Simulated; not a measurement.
# RbH: the cost of one run

Method: DFT PBE, scalar-relativistic, plane waves, PAW, unless a step names another level.

2 further runs of the same task are left out: 1 that didn't finish, 1 set aside as unsound or not needed.

## 1. Starting point

It takes space group Fm-3m (No. 225, cubic). The conventional cell has a = 6.051 Å, b = 6.051 Å, c = 6.051 Å, α = 90.00°, β = 90.00°, γ = 90.00°. Rb (site symmetry m-3m) has 6 H at 3.02 to 3.03 Å as nearest neighbours. H (site symmetry m-3m) is surrounded by 6 Rb at 3.02 to 3.03 Å.

As a file:

```cif
data_structure
_symmetry_space_group_name_H-M 'P 1'
_symmetry_Int_Tables_number 1
_cell_length_a 4.2786
_cell_length_b 4.2786
_cell_length_c 4.2786
_cell_angle_alpha 120.003
_cell_angle_beta 120.003
_cell_angle_gamma 89.995
_cell_volume 55.38
loop_
_atom_site_label
_atom_site_type_symbol
_atom_site_fract_x
_atom_site_fract_y
_atom_site_fract_z
_atom_site_occupancy
Rb1 Rb 0.00020 0.00020 0.00000 1
H1 H 0.49980 0.49980 0.00000 1
```

It is the end of an earlier relaxation with the same method, from a distorted copy of a database structure. At a tolerance of 0.02 Å it has space group Fm-3m (No. 225); it has 27.69 Å³/atom, an uncorrected energy of -0.16 eV/atom over the elements and, on its mesh, gap 2.92 eV.

## 2. Level of theory: r2SCAN

Input file input.yaml:

```yaml
crystal:
  lattice:
    - [-2.1392078011, 2.1392078011, 3.0255439154]
    - [2.1392078011, -2.1392078011, 3.0255439154]
    - [2.1392078011, 2.1392078011, -3.0255439154]
  atoms:
    - { symbol: Rb, position: [0.0001964899, 0.0001964899, 0.0] }
    - { symbol: H, position: [0.4998035101, 0.4998035101, 0.0] }
basis:
  ecutwfc: 500
kpoints:
  mp_grid: { grid: [8, 8, 8] }
  band_path:
    path:
      - [[0.0, 0.0, 0.0], [0.0, 0.0, 0.5], [0.25, 0.25, 0.25], [0.0, 0.5, 0.0], [0.0, 0.0, 0.0], [0.5, 0.5, -0.5], [0.37497957, 0.62502043, -0.37497957]]
      - [[-0.37497957, 0.37497957, 0.37497957], [0.0, 0.0, 0.0]]
      - [[0.0, 0.0, 0.5], [-0.24995914, 0.24995914, 0.5]]
      - [[0.5, 0.5, -0.24995914], [0.5, 0.5, -0.5]]
    npoints: 14
hamiltonian:
  xc: r2scan
scf:
  occupations: { method: gaussian, width: 0.02 }
  n_extra_bands: 6
output:
  forces: true
  stress: true
  eigenvalues: true
  populations: true
  dos: { projected: true, de: 0.02, nscf_kmesh: { grid: [12, 12, 12] } }
  bader: true
  write_density: true
  write_potential: true
  elf: true
  volumetric_format: npy
```

Launch:

```bash
$ dft run input.yaml --threads 1 --pin off --max-ram 2048MiB --backend cpu --events-out ev --progress --plain --runs-dir out
```

Q: Estimate wall time and peak memory on 1 thread of Arm Neoverse V1, shared host.

About 37 s, with a peak of 0.44 GiB.
